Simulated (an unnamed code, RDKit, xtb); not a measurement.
**C5H8B2O: ranking a sample of isomers**

Which of a sample of isomers of C5H8B2O is the most stable in the gas at 298.15 K, and what are its properties? The sample is small against all isomers, and the most stable one of this formula need not be in it.

Plan: many cheap relaxations first (GFN2-xTB), then density-functional screening, relaxation at B3LYP/def2-SVP, vibrations (at GFN2-xTB) and a final energy. The numbers are computed, not measured.

## Step 1: Candidates

Isomers were taken from a list of plausible structures; this is a sample, not all of them. That gives 14 candidates.

```
label          SMILES     spin
 c111    BOC1=CCC=C1B  singlet
 c176    COC1=CBC=CB1  singlet
 c227      BCBc1ccco1  singlet
 c248  BOB(C#C)C(=C)C  singlet
 c313    COB1C=CBC=C1  singlet
 c487  BOB/C=C1\C=CC1  singlet
 c575    BOB1C=CCC1=C  singlet
 c662  BOB/C(C)=C\C#C  singlet
 c682    BC(B)c1ccco1  singlet
 c714    BOBC1=CCC1=C  singlet
 c802  BOB/C(C)=C/C#C  singlet
 c853  CB1C=CB(O)C=C1  singlet
 c859      BCOBC#CC=C  singlet
 c979    BOBC1=CCC=C1  singlet
```

Candidates are built by distance geometry, with a force field where one applies, in up to four conformers (letters a to d).

## Step 2: Search with GFN2-xTB

All 30 starts are relaxed the same way. One of them, c313a (taken from a list of plausible isomers, embedded by distance geometry and UFF), in full:

File start.xyz:

```xyz
16
c313a
C      0.281238     1.574786    -1.555001
C      1.734377     1.169915     1.371111
C      2.544446     0.343763     2.121312
C      1.105677    -1.829563     1.265993
C      0.354103    -1.001059     0.550471
B      0.587588     0.551281     0.499642
B      2.274316    -1.222917     2.134264
O     -0.265503     1.482988    -0.274274
H      1.252239     2.099712    -1.520400
H     -0.420711     2.246520    -2.194043
H      0.325658     0.625028    -2.152411
H      1.906361     2.216029     1.337226
H      3.323372     0.783879     2.735272
H      2.962866    -1.908056     2.806827
H      0.932509    -2.835873     1.287438
H     -0.454987    -1.439556    -0.066552
```

Started as:

```console
$ xtb start.xyz --gfn 2 --opt
```

The log of the run, shortened:

```text
* xtb version 6.7.1
[...]
          :  # basis functions                  40          :
[...]
          :  # electrons                        40          :
[...]
          :  Hamiltonian                  GFN2-xTB          :
[...]
          :  net charge                          0          :
          :  unpaired electrons                  0          :
[...]
   *** convergence criteria satisfied after 13 iterations ***
[...]
   *** GEOMETRY OPTIMIZATION CONVERGED AFTER 34 ITERATIONS ***
[...]
   *** convergence criteria satisfied after 3 iterations ***
[...]
         ::                     SUMMARY                     ::
         :::::::::::::::::::::::::::::::::::::::::::::::::::::
         :: total energy             -21.270249479979 Eh    ::
         :: gradient norm              0.000648302335 Eh/a0 ::
         :: HOMO-LUMO gap              1.820106291072 eV    ::
         ::.................................................::
         :: SCC energy               -21.567737627476 Eh    ::
         :: -> isotropic ES            0.054961480127 Eh    ::
         :: -> anisotropic ES          0.008455394803 Eh    ::
         :: -> anisotropic XC          0.008521794690 Eh    ::
         :: -> dispersion             -0.010423410782 Eh    ::
         :: repulsion energy           0.297488147497 Eh    ::
         :: add. restraining           0.000000000000 Eh    ::
         :: total charge              -0.000000000000 e     ::
         :::::::::::::::::::::::::::::::::::::::::::::::::::::
[...]
        20        2.0000           -0.3655049              -9.9459 (HOMO)
        21                         -0.2986172              -8.1258 (LUMO)
[...]
     #   Z          covCN         q      C6AA      α(0)
     1   6          3.634     0.029    20.461     6.510
     2   6          2.810    -0.099    30.472     9.044
     3   6          2.811    -0.104    30.611     9.065
     4   6          2.811    -0.101    30.544     9.055
     5   6          2.808    -0.107    30.692     9.076
     6   5          2.605     0.315    17.275     7.049
     7   5          2.749     0.222    18.023     7.105
     8   8          1.639    -0.286    18.777     5.849
     9   1          0.924     0.054     2.273     2.358
    10   1          0.924     0.053     2.285     2.364
    11   1          0.924     0.042     2.424     2.435
    12   1          0.925     0.028     2.617     2.530
    13   1          0.925     0.021     2.721     2.580
    14   1          0.938    -0.097     5.439     3.646
[...]
molecular dipole:
                 x           y           z       tot (Debye)
 q only:       -0.348       0.132      -0.566
   full:       -0.492       0.173      -0.795       2.417
molecular quadrupole (traceless):
[...]
          | TOTAL ENERGY              -21.270249479979 Eh   |
          | GRADIENT NORM               0.000648302335 Eh/α |
          | HOMO-LUMO GAP               1.820106291072 eV   |
           -------------------------------------------------
[...]
```

## Step 3: What the search left

30 of the 30 relaxations converged; 3 ended on a minimum already found. 27 distinct structures remain, the lowest 22 here:

```
label  start                    SMILES after     spin  energy (kcal/mol)           note
c979a  drawn                    BOBC1=CCC=C1  singlet                0.0               
c979b  drawn                    BOBC1=CCC=C1  singlet                0.1               
c575a  drawn                    BOB1C=CCC1=C  singlet               13.0               
c714a  drawn                    BOBC1=CCC1=C  singlet               26.3               
c714b  drawn                    BOBC1=CCC1=C  singlet               26.7               
c487b  drawn                  BOB/C=C1\C=CC1  singlet               26.9               
c487a  drawn                  BOB/C=C1\C=CC1  singlet               27.0               
c111b  drawn                    BOC1=CCC=C1B  singlet               32.5               
c111a  drawn                    BOC1=CCC=C1B  singlet               33.4               
c802a  drawn                  BOB/C(C)=C/C#C  singlet               34.1               
c802b  drawn                  BOB/C(C)=C/C#C  singlet               34.2               
c662a  drawn                  BOB/C(C)=C\C#C  singlet               34.7               
c662b  drawn                  BOB/C(C)=C\C#C  singlet               35.1               
c248b  drawn                  BOB(C#C)C(=C)C  singlet               42.0               
c248a  drawn                  BOB(C#C)C(=C)C  singlet               42.1               
c227a  drawn                      BCBc1ccco1  singlet               53.8               
c227d  drawn                      BCBc1ccco1  singlet               53.9               
c227c  drawn                      BCBc1ccco1  singlet               53.9               
c682b  drawn  B[C@@H]1[BH2-][C@]12C=CC=[O+]2  singlet               54.9  bonds changed
c682a  drawn                    BC(B)c1ccco1  singlet               56.5               
c853a  drawn                  CB1C=CB(O)C=C1  singlet               59.2               
c313a  drawn                    COB1C=CBC=C1  singlet               62.8
```

## Step 4: Single points on the low minima

A choice of the minima (the low ones first, few conformers of a pattern, up to a cap) and the lowest that fell apart get a single point at r2SCAN-D4/def2-SVP on the tight-binding geometry, and one at HF/STO-3G for comparison. The lowest singlets are also tried as triplets at the same geometry (label ending in t). The first, c979a:

File input.yaml:

```yaml
crystal:
  periodic: [false, false, false]
  atoms:
    - {symbol: C, position_ang: [0.522728, -0.623149, -0.656877]}
    - {symbol: C, position_ang: [1.824117, -0.653884, -0.292081]}
    - {symbol: C, position_ang: [2.259554, -2.050569, -0.004924]}
    - {symbol: C, position_ang: [1.013644, -2.832494, -0.261425]}
    - {symbol: C, position_ang: [0.034117, -2.000780, -0.631200]}
    - {symbol: B, position_ang: [-2.854856, 0.340395, -1.576772]}
    - {symbol: B, position_ang: [-0.332748, 0.632150, -1.031990]}
    - {symbol: O, position_ang: [-1.601422, 0.510022, -1.307554]}
    - {symbol: H, position_ang: [-3.191176, 0.130671, -2.690045]}
    - {symbol: H, position_ang: [-3.653164, 0.401348, -0.707215]}
    - {symbol: H, position_ang: [0.159896, 1.706062, -1.065233]}
    - {symbol: H, position_ang: [2.482533, 0.191783, -0.207182]}
    - {symbol: H, position_ang: [2.608426, -2.162484, 1.024521]}
    - {symbol: H, position_ang: [3.081799, -2.362394, -0.653355]}
    - {symbol: H, position_ang: [0.960653, -3.900618, -0.151959]}
    - {symbol: H, position_ang: [-0.977656, -2.269277, -0.881532]}
basis:
  gaussian:
    orbitals: def2-SVP
hamiltonian:
  xc: r2scan
  dispersion: d4
scf:
  lower_state_search: "off"
```

Started as:

```console
$ dft run input.yaml --threads 4 --pin off --max-ram 7830MiB --events-out events.jsonl --progress --plain --runs-dir runs
```

The log of the run, shortened:

```text
Warning: RAYON_NUM_THREADS=4 ignored (pool sized by the plan → 4); use --threads N
Functional definition: r2SCAN
  name "r2SCAN"
[...]
1705 factors; their error is unknown
[...]
mean field -8704.14762093 eV, -319.8715251859 hartree, gradient 9.4e-6 eV, S^2 0.000000; 0 other end points of the search recorded, 0 dependent functions left out
reference -8704.14763403 eV, -319.8715256674 hartree; 28, 28 occupied and 124, 124 virtual orbitals, 1705 factors
Total energy: -8704.24814630 eV, -319.8752194253 hartree
Checks for a lower state left out: stability, starts, cluster_reference, orbital_swaps, neighbouring_geometries, increment
```

Run time: 3.3 s. Hardware: 4 threads of Arm Neoverse N1, shared host; peak memory 0.2 GiB.

Relative energies in kcal/mol, each column from its lowest structure that stays in one piece:

```
 label          SMILES     spin  GFN2-xTB  HF/STO-3G  r2SCAN-D4/def2-SVP
 c575a    BOB1C=CCC1=C  singlet      13.0        0.0                 0.0
 c979a    BOBC1=CCC=C1  singlet       0.0        5.3                 4.8
 c979b    BOBC1=CCC=C1  singlet       0.1        5.5                 5.6
 c487a  BOB/C=C1\C=CC1  singlet      27.0       37.8                32.0
 c487b  BOB/C=C1\C=CC1  singlet      26.9       38.9                33.2
 c714a    BOBC1=CCC1=C  singlet      26.3       38.5                33.8
 c714b    BOBC1=CCC1=C  singlet      26.7       38.6                34.5
c979at    BOBC1=CCC=C1  triplet         –          –                68.1
c575at    BOB1C=CCC1=C  triplet         –          –                80.7
```

## Step 5: Third filter: density-functional geometries

3 candidates are relaxed at B3LYP/def2-SVP (chosen among the lowest in one piece, one conformer a pattern). The first, c575a:

File input.yaml:

```yaml
crystal:
  periodic: [false, false, false]
  atoms:
    - {symbol: C, position_ang: [-1.450288, 0.650689, -2.101381]}
    - {symbol: C, position_ang: [-0.853645, 1.750645, -1.637434]}
    - {symbol: C, position_ang: [-0.152014, 1.588239, -0.324068]}
    - {symbol: C, position_ang: [-0.366375, 0.141258, 0.063429]}
    - {symbol: C, position_ang: [0.110353, -0.398242, 1.178450]}
    - {symbol: B, position_ang: [-2.024739, -2.990529, -1.192916]}
    - {symbol: B, position_ang: [-1.226215, -0.521224, -1.089777]}
    - {symbol: O, position_ang: [-1.639801, -1.755103, -1.154526]}
    - {symbol: H, position_ang: [-1.335199, -3.802385, -1.705333]}
    - {symbol: H, position_ang: [-3.063866, -3.294340, -0.718845]}
    - {symbol: H, position_ang: [-1.987897, 0.642455, -3.037317]}
    - {symbol: H, position_ang: [-0.844326, 2.713910, -2.128166]}
    - {symbol: H, position_ang: [-0.565528, 2.268779, 0.425895]}
    - {symbol: H, position_ang: [0.912230, 1.823424, -0.418589]}
    - {symbol: H, position_ang: [-0.065544, -1.434990, 1.417024]}
    - {symbol: H, position_ang: [0.691337, 0.161149, 1.897773]}
basis:
  gaussian:
    orbitals: def2-SVP
hamiltonian:
  xc: {name: B3LYP}
scf:
  lower_state_search: "off"
relax:
  f_tol: 0.006
```

Started as:

```console
$ dft run input.yaml --threads 4 --pin off --max-ram 7830MiB --events-out events.jsonl --progress --plain --runs-dir runs
```

The log of the run:

```text
Warning: RAYON_NUM_THREADS=4 ignored (pool sized by the plan → 4); use --threads N
The last accepted step is kept in runs//last_step.txt (removed where the run ends without a failure and the disk answers)
Functional definition: B3LYP
  name "B3LYP"
  parameter a0 = 0.2
  parameter ax = 0.72
  parameter ac = 0.81
  exchange = (1 - a0 - ax)*slater_x + ax*b88_x + a0*exact_x
  correlation = (1 - ac)*vwn_rpa_c + ac*lyp_c
these checks for a lower state are left out or cut short: stability, starts, cluster_reference, orbital_swaps, neighbouring_geometries, increment
1749 factors; integrals over basis functions are off by at most 3.9e-4 eV
mean field evaluation 1: about -8698.8568 eV, gradient 6.8e1 eV
mean field evaluation 2: about -8691.5770 eV, gradient 9.1e1 eV
mean field evaluation 4: about -8709.9851 eV, gradient 4.5e0 eV
mean field evaluation 8: about -8710.0942 eV, gradient 7.3e-1 eV
mean field evaluation 16: about -8710.0954 eV, gradient 6.0e-5 eV
mean field -8710.09539055 eV, -320.0901016878 hartree, gradient 6.6e-6 eV, S^2 0.000000; 0 other end points of the search recorded, 0 dependent functions left out
the calculation of the forces begins
reference -8710.09569168 eV, -320.0901127544 hartree; 28, 28 occupied and 124, 124 virtual orbitals, 1749 factors
relax step   1: F+E_penalty+E_count = -8710.09539055 eV  Δ(F+E_penalty+E_count) = +0.000e0 eV  max|allowed force component| = 2.474e0 eV/Å  Δτ_max = 0.0000 Å  (17 SCF iters, accepted)
these checks for a lower state are left out or cut short: stability, starts, cluster_reference, orbital_swaps, neighbouring_geometries, increment
1749 factors; integrals over basis functions are off by at most 4.1e-4 eV
mean field -8710.24475825 eV, -320.0955908498 hartree, gradient 1.3e-6 eV, S^2 0.000000; 0 other end points of the search recorded, 0 dependent functions left out
the calculation of the forces begins
reference -8710.24506209 eV, -320.0956020157 hartree; 28, 28 occupied and 124, 124 virtual orbitals, 1749 factors
relax step   2: F+E_penalty+E_count = -8710.24475825 eV  Δ(F+E_penalty+E_count) = -1.494e-1 eV  max|allowed force component| = 9.989e-1 eV/Å  Δτ_max = 0.0381 Å  (21 SCF iters, accepted)
these checks for a lower state are left out or cut short: stability, starts, cluster_reference, orbital_swaps, neighbouring_geometries, increment
1749 factors; integrals over basis functions are off by at most 4.3e-4 eV
mean field evaluation 32: about -8710.2641 eV, gradient 3.9e-4 eV
mean field -8710.26412053 eV, -320.0963024004 hartree, gradient 1.3e-6 eV, S^2 0.000000; 0 other end points of the search recorded, 0 dependent functions left out
the calculation of the forces begins
reference -8710.26442533 eV, -320.0963136017 hartree; 28, 28 occupied and 124, 124 virtual orbitals, 1749 factors
relax step   3: F+E_penalty+E_count = -8710.26412053 eV  Δ(F+E_penalty+E_count) = -1.936e-2 eV  max|allowed force component| = 1.331e-1 eV/Å  Δτ_max = 0.0269 Å  (22 SCF iters, accepted)
[... 5 lines left out ...]
relax step   4: F+E_penalty+E_count = -8710.26410206 eV  Δ(F+E_penalty+E_count) = +1.848e-5 eV  max|allowed force component| = 1.331e-1 eV/Å  Δτ_max = 0.0048 Å  (14 SCF iters, rejected (line search))
[... 5 lines left out ...]
relax step   5: F+E_penalty+E_count = -8710.26455485 eV  Δ(F+E_penalty+E_count) = -4.343e-4 eV  max|allowed force component| = 5.683e-2 eV/Å  Δτ_max = 0.0024 Å  (14 SCF iters, accepted)
[... 5 lines left out ...]
relax step   6: F+E_penalty+E_count = -8710.26484482 eV  Δ(F+E_penalty+E_count) = -2.900e-4 eV  max|allowed force component| = 1.305e-2 eV/Å  Δτ_max = 0.0055 Å  (14 SCF iters, accepted)
[... 5 lines left out ...]
relax step   7: F+E_penalty+E_count = -8710.26485986 eV  Δ(F+E_penalty+E_count) = -1.504e-5 eV  max|allowed force component| = 9.171e-3 eV/Å  Δτ_max = 0.0035 Å  (13 SCF iters, accepted)
these checks for a lower state are left out or cut short: stability, starts, cluster_reference, orbital_swaps, neighbouring_geometries, increment
1749 factors; integrals over basis functions are off by at most 4.3e-4 eV
mean field evaluation 64: about -8710.2649 eV, gradient 1.7e-6 eV
mean field -8710.26487860 eV, -320.0963302589 hartree, gradient 1.7e-6 eV, S^2 0.000000; 0 other end points of the search recorded, 0 dependent functions left out
the calculation of the forces begins
reference -8710.26518344 eV, -320.0963414615 hartree; 28, 28 occupied and 124, 124 virtual orbitals, 1749 factors
relax step   8: F+E_penalty+E_count = -8710.26487860 eV  Δ(F+E_penalty+E_count) = -1.874e-5 eV  max|allowed force component| = 1.480e-3 eV/Å  Δτ_max = 0.0028 Å  (14 SCF iters, accepted)
Total energy: -8710.26518344 eV, -320.0963414615 hartree
Atom 0 at    -1.458718     0.657888    -2.116693 Å, force    -0.001196    -0.001480     0.000361 eV/Å
Atom 1 at    -0.852387     1.773404    -1.645978 Å, force     0.000598     0.000520    -0.000204 eV/Å
Atom 2 at    -0.141462     1.617683    -0.322561 Å, force     0.001317    -0.000155    -0.000201 eV/Å
Atom 3 at    -0.356509     0.161209     0.070335 Å, force     0.000801     0.000590    -0.000125 eV/Å
Atom 4 at     0.104430    -0.424922     1.184694 Å, force     0.000153    -0.000534    -0.000073 eV/Å
Atom 5 at    -2.029097    -3.029951    -1.182619 Å, force    -0.000246     0.000306     0.000713 eV/Å
Atom 6 at    -1.211336    -0.477986    -1.086098 Å, force     0.000581    -0.000124     0.001001 eV/Å
Atom 7 at    -1.632012    -1.758731    -1.145976 Å, force     0.000019     0.000134    -0.001082 eV/Å
Atom 8 at    -1.314962    -3.854876    -1.707616 Å, force    -0.000032    -0.000251    -0.000014 eV/Å
Atom 9 at    -3.094593    -3.328115    -0.690785 Å, force     0.000161     0.000168    -0.000142 eV/Å
Atom 10 at    -2.005155     0.643954    -3.063620 Å, force     0.000292     0.000536    -0.000310 eV/Å
Atom 11 at    -0.853434     2.742578    -2.159354 Å, force    -0.000492     0.000019     0.000248 eV/Å
Atom 12 at    -0.547668     2.320128     0.430094 Å, force    -0.000931     0.000716    -0.000009 eV/Å
Atom 13 at     0.931297     1.873057    -0.417441 Å, force    -0.000361    -0.000342     0.000192 eV/Å
Atom 14 at    -0.096764    -1.482044     1.390944 Å, force    -0.000023     0.000333     0.000051 eV/Å
Atom 15 at     0.696854     0.110459     1.936892 Å, force    -0.000642    -0.000436    -0.000406 eV/Å
Dipole moment:     0.134352     0.330850     0.059844 e Å
Checks for a lower state left out: stability, starts, cluster_reference, orbital_swaps, neighbouring_geometries, increment
```

Run time: 32 s. Hardware: 4 threads of Arm Neoverse N1, shared host; peak memory 0.41 GiB.

Energy change by step (eV): 0.0000, -0.1494, -0.1687, -0.1687, -0.1692, -0.1695, -0.1695, -0.1695.

After the run. Bond lengths: C1–C2 1.354 Å, C2–C3 1.510 Å, C3–C4 1.524 Å, C4–C5 1.341 Å, C1–B7 1.554 Å, C4–B7 1.574 Å, B6–O8 1.332 Å, B7–O8 1.349 Å, B6–H9 1.211 Å, B6–H10 1.211 Å, C1–H11 1.093 Å, C2–H12 1.097 Å, C3–H13 1.107 Å, C3–H14 1.107 Å, C5–H15 1.096 Å, C5–H16 1.097 Å. Some angles: C1–C2–C3 115.5°, C2–C1–B7 107.5°, C2–C3–C4 105.0°, C3–C4–C5 125.7°, C3–C4–B7 106.0°, C5–C4–B7 128.3°, C1–B7–C4 106.1°, C1–B7–O8 127.9°, C4–B7–O8 126.0°, B6–O8–B7 178.7°.

## Step 6: Ranking at B3LYP/def2-SVP

```
label     spin  r2SCAN-D4/def2-SVP (kcal/mol)  B3LYP/def2-SVP, relaxed (kcal/mol)  time
c575a  singlet                            0.0                                 0.0  32 s
c979a  singlet                            4.8                                 4.7  41 s
c487a  singlet                           32.0                                30.1  53 s
```

c575a: Bond lengths: C1–C2 1.354 Å, C2–C3 1.510 Å, C3–C4 1.524 Å, C4–C5 1.341 Å, C1–B7 1.554 Å, C4–B7 1.574 Å, B6–O8 1.332 Å, B7–O8 1.349 Å, B6–H9 1.211 Å, B6–H10 1.211 Å, C1–H11 1.093 Å, C2–H12 1.097 Å, C3–H13 1.107 Å, C3–H14 1.107 Å, C5–H15 1.096 Å, C5–H16 1.097 Å. Some angles: C1–C2–C3 115.5°, C2–C1–B7 107.5°, C2–C3–C4 105.0°, C3–C4–C5 125.7°, C3–C4–B7 106.0°, C5–C4–B7 128.3°, C1–B7–C4 106.1°, C1–B7–O8 127.9°, C4–B7–O8 126.0°, B6–O8–B7 178.7°.

c979a: Bond lengths: C1–C2 1.365 Å, C2–C3 1.500 Å, C3–C4 1.504 Å, C1–C5 1.481 Å, C4–C5 1.351 Å, C1–B7 1.548 Å, B6–O8 1.333 Å, B7–O8 1.349 Å, B6–H9 1.210 Å, B6–H10 1.210 Å, B7–H11 1.210 Å, C2–H12 1.092 Å, C3–H13 1.108 Å, C3–H14 1.108 Å, C4–H15 1.091 Å, C5–H16 1.092 Å. Some angles: C1–C2–C3 110.4°, C2–C1–C5 107.3°, C2–C1–B7 123.8°, C5–C1–B7 128.9°, C2–C3–C4 103.0°, C3–C4–C5 109.2°, C1–C5–C4 110.1°, C1–B7–O8 121.2°, B6–O8–B7 178.6°, C1–C2–H12 125.7°.

c487a: Bond lengths: C1–C2 1.352 Å, C2–C3 1.471 Å, C3–C4 1.355 Å, C2–C5 1.543 Å, C4–C5 1.525 Å, C1–B7 1.541 Å, B6–O8 1.332 Å, B7–O8 1.352 Å, B6–H9 1.210 Å, B6–H10 1.210 Å, B7–H11 1.211 Å, C1–H12 1.098 Å, C3–H13 1.091 Å, C4–H14 1.093 Å, C5–H15 1.104 Å, C5–H16 1.104 Å. Some angles: C1–C2–C3 136.8°, C1–C2–C5 134.2°, C3–C2–C5 89.0°, C2–C1–B7 122.7°, C2–C3–C4 92.9°, C3–C4–C5 94.2°, C2–C5–C4 83.8°, C1–B7–O8 120.8°, B6–O8–B7 179.1°, C2–C1–H12 116.9°.

[end of part 1 of 2]
